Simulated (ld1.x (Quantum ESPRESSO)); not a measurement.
# Pseudopotential generation for astatine: RRKJ, PBE

Aim: build the potential from the settings below, then test how well it stands in for the atom: other configurations, scattering, ghost states and the plane-wave cutoff that it needs.

Program: ld1.x (Quantum ESPRESSO) 7.5. Reference atom: PBE, scalar-relativistic, spherical and spin-unpolarised. All values are calculated.

**1. The atom and the settings**

The settings as typed:

```json
{
 "element": "astatine (At, Z = 85)",
 "type": "norm-conserving RRKJ (Kleinman–Bylander form)",
 "frozen core": "[Xe]",
 "valence charge": "31",
 "reference configuration": "4f14 5d10 6s2 6p5",
 "partial waves": "6p (bound): rc 1.80 bohr; 5d (bound): rc 1.55 bohr; 4f (bound): rc 0.60 bohr; 6s (bound): rc 1.40 bohr",
 "local potential": "the s channel",
 "core correction": "Bessel-smoothed model core, default radius (core density twice the valence density)"
}
```

**2. Generation**

The input, At.in:

```
 &input
   title='At', zed=85., rel=1, dft='PBE', iswitch=3,
   config='[Xe] 4f14 5d10 6s2 6p5',
   nld=4, rlderiv=1.95, eminld=-16.0, emaxld=5.0, deld=0.04
 /
 &inputp
   pseudotype=2, tm=.false., lloc=0,
   nlcc=.true., new_core_ps=.true.,
   file_pseudopw='At.UPF', file_wfcaegen='ae.wfc', file_wfcncgen='nc.wfc', file_beta='beta', file_chi='chi'
 /
4
6P  2  1   5.00   0.00  1.80  1.80  0.0
5D  3  2  10.00   0.00  1.55  1.55  0.0
4F  4  3  14.00   0.00  0.60  0.60  0.0
6S  1  0   2.00   0.00  1.40  1.40  0.0
 &test
   configts(1)='4f14 5d10 6s2 6p5'
 /
```

Command:

```sh
$ ld1.x < At.in > At.out
```

Output in At.out (without the banner and most projector matrices):

```text
     Program LD1 v.7.5
     --------------------------- All-electron run ----------------------------

     At
     scalar relativistic calculation

     atomic number is 85.00
     dft =PBE   lsd =0 sic =0 latt =0  beta=0.20 tr2=1.0E-14
     Exchange-correlation= PBE
                           (   1   4   3   4   0   0   0)
     mesh =1285 r(mesh) = 100.21809 a.u. xmin = -7.00 dx = 0.01250
     1 Ry =  13.60569312 eV, c = 137.03599908

     n l     nl                  e(Ry)          e(Ha)          e(eV)
     1 0     1S 1( 2.00)     -7051.8143     -3525.9072    -95944.8215
     2 0     2S 1( 2.00)     -1278.3993      -639.1996    -17393.5081
     2 1     2P 1( 6.00)     -1086.8586      -543.4293    -14787.4641
     3 0     3S 1( 2.00)      -311.9139      -155.9569     -4243.8047
     3 1     3P 1( 6.00)      -257.5942      -128.7971     -3504.7476
     4 0     4S 1( 2.00)       -73.4660       -36.7330      -999.5559
     4 1     4P 1( 6.00)       -55.6838       -27.8419      -757.6169
     3 2     3D 1(10.00)      -204.8386      -102.4193     -2786.9709
     5 0     5S 1( 2.00)       -13.7093        -6.8546      -186.5245
     5 1     5P 1( 6.00)        -8.5867        -4.2934      -116.8281
     4 2     4D 1(10.00)       -35.9179       -17.9590      -488.6882
     4 3     4F 1(14.00)       -14.2949        -7.1475      -194.4923
     5 2     5D 1(10.00)        -2.9123        -1.4561       -39.6237
     6 0     6S 1( 2.00)        -1.4240        -0.7120       -19.3740
     6 1     6P 1( 5.00)        -0.4900        -0.2450        -6.6669

     final scf error:  7.9E-16 reached in  26 iterations

     Etot =  -45735.860677 Ry,  -22867.930338 Ha, -622268.085086 eV

     Ekin =   52288.473810 Ry,   26144.236905 Ha,  711420.928534 eV
     Encl = -114639.010833 Ry,  -57319.505417 Ha,-1559743.201324 eV
     Eh   =   17436.947746 Ry,    8718.473873 Ha,  237241.760040 eV
     Exc  =    -822.271400 Ry,    -411.135700 Ha,  -11187.572337 eV

     normalization and overlap integrals

     s(1S/1S) =  1.000000  <r> =   0.0153  <r2> =    0.0003  r(max) =   0.0093
     s(2S/2S) =  1.000000  <r> =   0.0643  <r2> =    0.0049  r(max) =   0.0541
     s(2P/2P) =  1.000000  <r> =   0.0588  <r2> =    0.0042  r(max) =   0.0454
     s(3S/3S) =  1.000000  <r> =   0.1659  <r2> =    0.0315  r(max) =   0.1526
     s(3P/3P) =  1.000000  <r> =   0.1685  <r2> =    0.0329  r(max) =   0.1545
     s(4S/4S) =  1.000000  <r> =   0.3632  <r2> =    0.1488  r(max) =   0.3438
     s(4P/4P) =  1.000000  <r> =   0.3884  <r2> =    0.1713  r(max) =   0.3614
     s(3D/3D) =  1.000000  <r> =   0.1528  <r2> =    0.0273  r(max) =   0.1265
     s(5S/5S) =  1.000000  <r> =   0.7885  <r2> =    0.6956  r(max) =   0.7370
     s(5P/5P) =  1.000000  <r> =   0.8950  <r2> =    0.9011  r(max) =   0.8248
     s(4D/4D) =  1.000000  <r> =   0.4064  <r2> =    0.1903  r(max) =   0.3706
     s(4F/4F) =  1.000000  <r> =   0.4177  <r2> =    0.2071  r(max) =   0.3270
     s(5D/5D) =  1.000000  <r> =   1.1226  <r2> =    1.4476  r(max) =   0.9703
     s(6S/6S) =  1.000000  <r> =   1.9533  <r2> =    4.3023  r(max) =   1.7029
     s(6P/6P) =  1.000000  <r> =   2.6349  <r2> =    7.9908  r(max) =   2.1866

     ------------------------ End of All-electron run ------------------------

     --------------------- Generating NC pseudopotential ---------------------

      Generating local pot.: lloc=0, matching radius rcloc =   1.4000

      Computing core charge for nlcc:

       r > 0.24 : true rho core
      Core charge pseudized with two Bessel functions
      Integrated core pseudo-charge :  42.19

      Wfc   6P  rcut= 1.790  Estimated cut-off energy=       52.88 Ry
      This function has    0 nodes for 0 < r <    1.790

      Wfc   5D  rcut= 1.541  Estimated cut-off energy=      100.22 Ry
      This function has    0 nodes for 0 < r <    1.541

      Wfc   4F  rcut= 0.596  Estimated cut-off energy=      840.20 Ry
      This function has    0 nodes for 0 < r <    0.596

     ------------------- End of pseudopotential generation -------------------

     [... the all-electron block is printed once more ...]


     Computing logarithmic derivative in   1.94181
     Message from routine compute phi:
     negative determinant

      ld=  -0.446711 f2ae  0.617849 faenor  0.590916
     Computing logarithmic derivative in   1.94181
     Computing the partial wave expansion
       no projector for channel:   0
     R is outside the sphere for l=    1 j= 0.00
     R is outside the sphere for l=    2 j= 0.00
     R is outside the sphere for l=    3 j= 0.00

     ---------------------- Testing the pseudopotential ----------------------

     At
     scalar relativistic calculation

     atomic number is 85.00   valence charge is 31.00
     dft =PBE   lsd =0 sic =0 latt =0  beta=0.20 tr2=1.0E-14
     mesh =1285 r(mesh) = 100.21809 xmin = -7.00 dx = 0.01250

     n l     nl             e AE (Ry)        e PS (Ry)    De AE-PS (Ry)
     4 3     4F   1(14.00)      -14.29492      -14.29492       -0.00000
     3 2     5D   1(10.00)       -2.91229       -2.91229        0.00001
     1 0     6S   1( 2.00)       -1.42396       -1.42395       -0.00001
     2 1     6P   1( 5.00)       -0.49001       -0.49001        0.00000

     eps = 5.0E-15  iter =  4

     Etot =  -45735.860677 Ry,  -22867.930338 Ha, -622268.085086 eV
     Etotps = -1452.013936 Ry,    -726.006968 Ha,  -19755.656025 eV

     Ekin =    1621.727480 Ry,     810.863740 Ha,   22064.726417 eV
     Encl =   -1863.463563 Ry,    -931.731781 Ha,  -25353.713382 eV
     Ehrt =     939.260528 Ry,     469.630264 Ha,   12779.290500 eV
     Ecxc =    -408.374209 Ry,    -204.187105 Ha,   -5556.214172 eV
     (Ecc =    -289.352776 Ry,    -144.676388 Ha,   -3936.845070 eV)
     Epseu=   -1741.164171 Ry,    -870.582085 Ha,  -23689.745386 eV

     ---------------------- End of pseudopotential test ----------------------
```

Run time: 2.5 s. Hardware: 1 thread of Intel Xeon 6975P-C, shared host. This counts the later configuration tests of the new file too.

Partial waves on a coarse radial grid (AE all-electron, PS pseudo):

```tsv
r (bohr)	5d AE	5d PS
0.090	0.3871	0.0040
0.180	-0.0428	0.0308
0.270	-0.5167	0.0969
0.360	-0.5022	0.2086
0.450	-0.1782	0.3600
0.540	0.2239	0.5354
0.630	0.5763	0.7127
0.720	0.8333	0.8695
0.810	0.9914	0.9879
0.900	1.0664	1.0579
0.990	1.0782	1.0777
1.080	1.0467	1.0537
1.170	0.9876	0.9970
1.260	0.9128	0.9199
1.350	0.8309	0.8342
1.440	0.7476	0.7483
1.530	0.6668	0.6668
1.620	0.5906	0.5906
1.710	0.5203	0.5203
1.800	0.4564	0.4564
1.890	0.3988	0.3988
1.980	0.3475	0.3475
2.070	0.3021	0.3021
2.160	0.2621	0.2621
2.250	0.2270	0.2270
2.340	0.1963	0.1963
```

**3. Testing the new file in other configurations**

The input, At.test.in:

```
 &input
   title='At', zed=85., rel=1, dft='PBE', iswitch=2,
   config='[Xe] 4f14 5d10 6s2 6p5'
 /
 &test
   file_pseudo='At.UPF', nconf=8,
   configts(1)='4f14 5d10 6s2 6p5',
   configts(2)='4f14 5d10 6s2 6p4',
   configts(3)='4f14 5d10 6s2 6p3',
   configts(4)='4f14 5d10 6s2 6p2',
   configts(5)='4f14 5d10 6s2 6p5.3',
   configts(6)='4f14 5d9 6s2 6p6',
   configts(7)='4f14 5d10 6s2 6p1',
   configts(8)='4f13 5d10 6s2 6p5'
 /
```

Command:

```sh
$ ld1.x < At.test.in > At.test.out
```

At.test.out, the pseudopotential blocks, each with the warnings that came before it:

```text
     Warning: n=4, l=3 expected 0 nodes, found 1
     ---------------------- Testing the pseudopotential ----------------------

     At
     scalar relativistic calculation

     atomic number is 85.00   valence charge is 31.00
     dft =PBE   lsd =0 sic =0 latt =0  beta=0.20 tr2=1.0E-14
     mesh =1285 r(mesh) = 100.21809 xmin = -7.00 dx = 0.01250

     n l     nl             e AE (Ry)        e PS (Ry)    De AE-PS (Ry)
     4 3     4F   1(14.00)      -14.29492      -14.29492       -0.00000
     3 2     5D   1(10.00)       -2.91229       -2.91229        0.00001
     1 0     6S   1( 2.00)       -1.42396       -1.42395       -0.00001
     2 1     6P   1( 5.00)       -0.49001       -0.49001        0.00000

     eps = 1.5E-15  iter = 19

     Etot =  -45735.860677 Ry,  -22867.930338 Ha, -622268.085087 eV
     Etotps = -1452.013941 Ry,    -726.006971 Ha,  -19755.656097 eV

     Ekin =    1621.727473 Ry,     810.863736 Ha,   22064.726326 eV
     Encl =   -1863.463566 Ry,    -931.731783 Ha,  -25353.713426 eV
     Ehrt =     939.260530 Ry,     469.630265 Ha,   12779.290537 eV
     Ecxc =    -408.374209 Ry,    -204.187105 Ha,   -5556.214173 eV
     (Ecc =    -289.352776 Ry,    -144.676388 Ha,   -3936.845070 eV)
     Epseu=   -1741.164169 Ry,    -870.582085 Ha,  -23689.745361 eV

     ---------------------- End of pseudopotential test ----------------------

     ---------------------- Testing the pseudopotential ----------------------

     At
     [...]
     n l     nl             e AE (Ry)        e PS (Ry)    De AE-PS (Ry)
     4 3     4F   1(14.00)      -14.95863      -14.94326       -0.01537  !
     3 2     5D   1(10.00)       -3.57084       -3.56636       -0.00448
     1 0     6S   1( 2.00)       -2.04817       -2.04713       -0.00104
     2 1     6P   1( 4.00)       -1.06332       -1.06301       -0.00031

     eps = 1.5E-15  iter = 19

     Etot =  -45735.090097 Ry,  -22867.545049 Ha, -622257.600817 eV
     Etotps = -1451.243115 Ry,    -725.621558 Ha,  -19745.168471 eV
     dEtot_ae =       0.770580 Ry
     dEtot_ps =       0.770826 Ry,   Delta E=      -0.000247 Ry

     [...]
     ---------------------- End of pseudopotential test ----------------------

     ---------------------- Testing the pseudopotential ----------------------

     At
     [...]
     n l     nl             e AE (Ry)        e PS (Ry)    De AE-PS (Ry)
     4 3     4F   1(14.00)      -15.70901      -15.66987       -0.03913  !
     3 2     5D   1(10.00)       -4.31089       -4.29986       -0.01103  !
     1 0     6S   1( 2.00)       -2.73701       -2.73454       -0.00247
     2 1     6P   1( 3.00)       -1.69580       -1.69505       -0.00075

     eps = 6.4E-15  iter = 19

     Etot =  -45733.715499 Ry,  -22866.857750 Ha, -622238.898457 eV
     Etotps = -1449.868359 Ry,    -724.934179 Ha,  -19726.463960 eV
     dEtot_ae =       2.145178 Ry
     dEtot_ps =       2.145583 Ry,   Delta E=      -0.000405 Ry

     [...]
     ---------------------- End of pseudopotential test ----------------------

     ---------------------- Testing the pseudopotential ----------------------

     At
     [...]
     n l     nl             e AE (Ry)        e PS (Ry)    De AE-PS (Ry)
     4 3     4F   1(14.00)      -16.53087      -16.45963       -0.07124  !
     3 2     5D   1(10.00)       -5.11648       -5.09713       -0.01935  !
     1 0     6S   1( 2.00)       -3.47531       -3.47123       -0.00409
     2 1     6P   1( 2.00)       -2.37418       -2.37305       -0.00112

     eps = 6.7E-15  iter = 17

     Etot =  -45731.684975 Ry,  -22865.842487 Ha, -622211.271761 eV
     Etotps = -1447.837755 Ry,    -723.918877 Ha,  -19698.836181 eV
     dEtot_ae =       4.175702 Ry
     dEtot_ps =       4.176187 Ry,   Delta E=      -0.000484 Ry

     [...]
     ---------------------- End of pseudopotential test ----------------------

     ---------------------- Testing the pseudopotential ----------------------

     At
     [...]
     n l     nl             e AE (Ry)        e PS (Ry)    De AE-PS (Ry)
     4 3     4F   1(14.00)      -14.11652      -14.11949        0.00297
     3 2     5D   1(10.00)       -2.73457       -2.73549        0.00091
     1 0     6S   1( 2.00)       -1.25310       -1.25329        0.00019
     2 1     6P   1( 5.30)       -0.33280       -0.33285        0.00005

     eps = 3.3E-15  iter = 23

     Etot =  -45735.983842 Ry,  -22867.991921 Ha, -622269.760838 eV
     Etotps = -1452.137169 Ry,    -726.068585 Ha,  -19757.332696 eV
     dEtot_ae =      -0.123165 Ry
     dEtot_ps =      -0.123228 Ry,   Delta E=       0.000062 Ry

     [...]
     ---------------------- End of pseudopotential test ----------------------

     ---------------------- Testing the pseudopotential ----------------------

     At
     [...]
     n l     nl             e AE (Ry)        e PS (Ry)    De AE-PS (Ry)
     4 3     4F   1(14.00)      -14.77789      -14.81406        0.03617  !
     3 2     5D   1( 9.00)       -3.24909       -3.26468        0.01559  !
     1 0     6S   1( 2.00)       -1.56272       -1.56613        0.00341
     2 1     6P   1( 6.00)       -0.56167       -0.55792       -0.00374

     eps = 8.4E-15  iter = 23

     Etot =  -45733.306844 Ry,  -22866.653422 Ha, -622233.338415 eV
     Etotps = -1449.448771 Ry,    -724.724386 Ha,  -19720.755179 eV
     dEtot_ae =       2.553833 Ry
     dEtot_ps =       2.565170 Ry,   Delta E=      -0.011337 Ry

     [...]
     ---------------------- End of pseudopotential test ----------------------

     ---------------------- Testing the pseudopotential ----------------------

     At
     [...]
     n l     nl             e AE (Ry)        e PS (Ry)    De AE-PS (Ry)
     4 3     4F   1(14.00)      -17.41501      -17.30346       -0.11156  !
     3 2     5D   1(10.00)       -5.97766       -5.94863       -0.02903  !
     1 0     6S   1( 2.00)       -4.25365       -4.24815       -0.00550  !
     2 1     6P   1( 1.00)       -3.09022       -3.08916       -0.00106

     eps = 3.0E-15  iter = 17

     Etot =  -45728.957083 Ry,  -22864.478541 Ha, -622174.156905 eV
     Etotps = -1445.109599 Ry,    -722.554799 Ha,  -19661.717733 eV
     dEtot_ae =       6.903594 Ry
     dEtot_ps =       6.904342 Ry,   Delta E=      -0.000748 Ry

     [...]
     ---------------------- End of pseudopotential test ----------------------

     ---------------------- Testing the pseudopotential ----------------------

     At
     [...]
     n l     nl             e AE (Ry)        e PS (Ry)    De AE-PS (Ry)
     4 3     4F   1(13.00)      -16.56699      -16.73960        0.17262  !
     3 2     5D   1(10.00)       -4.08786       -4.04297       -0.04489  !
     1 0     6S   1( 2.00)       -2.22959       -2.28141        0.05182  !
     2 1     6P   1( 5.00)       -1.16680       -1.13959       -0.02721  !

     eps = 3.1E-15  iter = 24

     Etot =  -45720.447618 Ry,  -22860.223809 Ha, -622058.379742 eV
     Etotps = -1436.457725 Ry,    -718.228863 Ha,  -19544.002992 eV
     dEtot_ae =      15.413059 Ry
     dEtot_ps =      15.556216 Ry,   Delta E=      -0.143158 Ry

     [...]
     ---------------------- End of pseudopotential test ----------------------
```

Excitation and ionisation energies from 4f14 5d10 6s2 6p5, with the error of the potential.

| valence configuration | charge | ΔE all-electron (eV) | error AE − PS (meV) |
| --- | --- | --- | --- |
| 4f14 5d10 6s2 6p4 | +1 | 10.484 | -3.4 |
| 4f14 5d10 6s2 6p3 | +2 | 29.187 | -5.5 |
| 4f14 5d10 6s2 6p2 | +3 | 56.813 | -6.6 |
| 4f14 5d10 6s2 6p5.3 | -0.3 | -1.676 | +0.8 |
| 4f14 5d9 6s2 6p6 | 0 | 34.747 | -154 |
| 4f14 5d10 6s2 6p1 | +4 | 93.928 | -10 |
| 4f13 5d10 6s2 6p5 | +1 | 209.705 | -1948 |

**4. Scattering by logarithmic derivatives**

Taken from the files of the generation run. The phase is arctan(r·u′/u) with u = r·R, unwrapped, with energies in Ry. A pole is an energy at which the radial function vanishes at the test radius. The pseudo phase is shifted by a multiple of π to meet the all-electron one at the reference energy. Levels narrower than the energy grid can be missing from the poles. The last column is the largest difference on the grid between −1 and +1 Ry.

```tsv
channel	radius (bohr)	reference (Ry)	poles AE	poles PS	window around the reference with phases within 0.05 rad (Ry)	largest difference near zero (rad)
s	1.94	-1.42	-13.68, 2.56	1.00, 4.94	-13.6 to 0.4	0.082
p	1.94	-0.49	-8.48	none	above -7.8	0.022
d	1.94	-2.91	-2.40	-2.39	below 1.3	0.033
f	1.94	-14.29	-14.30, 3.98	-14.30	below -1.2	0.438
```

Phases (rad) along the scan:

```tsv
E (Ry)	f AE	f PS	s AE	s PS
-16.00	1.445	1.445	1.426	-1.713
-15.04	1.442	1.442	1.418	-1.719
-14.08	-1.704	-1.703	1.396	-1.725
-13.12	-1.708	-1.708	-1.718	-1.732
-12.16	-1.714	-1.713	-1.734	-1.741
-11.20	-1.719	-1.719	-1.745	-1.750
-10.24	-1.726	-1.725	-1.757	-1.762
-9.28	-1.733	-1.732	-1.772	-1.776
-8.32	-1.741	-1.740	-1.789	-1.794
-7.36	-1.751	-1.749	-1.812	-1.818
-6.40	-1.763	-1.760	-1.843	-1.850
-5.44	-1.777	-1.772	-1.887	-1.896
-4.48	-1.795	-1.788	-1.961	-1.972
-3.52	-1.819	-1.808	-2.102	-2.117
-2.56	-1.853	-1.833	-2.468	-2.486
-1.60	-1.904	-1.867	-3.515	-3.516
-0.64	-1.996	-1.916	-4.271	-4.284
0.32	-2.216	-1.992	-4.517	-4.563
1.28	-3.071	-2.124	-4.628	-4.805
2.24	-4.281	-2.399	-4.695	-7.482
3.20	-4.601	-3.042	-4.743	-7.747
4.16	-4.732	-3.866	-4.784	-7.818
```

**5. Cutoff and ghost test in a Bessel basis**

A separate test, outside the generator: the pseudo-atom's Hamiltonian at the reference potential is diagonalised in spherical Bessel functions j_l(qr) that vanish at 20 bohr, with q² up to the cutoff.

Even at 400 Ry an occupied level stays 1837 mRy from its reference, so no cutoffs are read. The ghost test is not conclusive.

**6. Outcome**

| quantity | value |
| --- | --- |
| cutoffs | not determined |
| bound ghosts | not determined |
| largest test error (AE − PS) | -1948 meV, for 4f13 5d10 6s2 6p5 |
| largest phase difference near zero energy, channels read | 0.438 rad |

What this shows: The worst unpolarised test, 4f13 5d10 6s2 6p5, is off by 1948 meV on 209.7 eV; by total energies transferability rates as poor. That test lies far up in energy; among those under 40 eV, nearer to bonding, the largest error is 154 meV. Even at 400 Ry an occupied level stays 1837 mRy from its reference, so no cutoffs are read. Ghosts could not be judged. Of the channels read, f scatters worst near zero energy, by up to 0.44 rad. These are tests on the free atom; a crystal test is still owed.
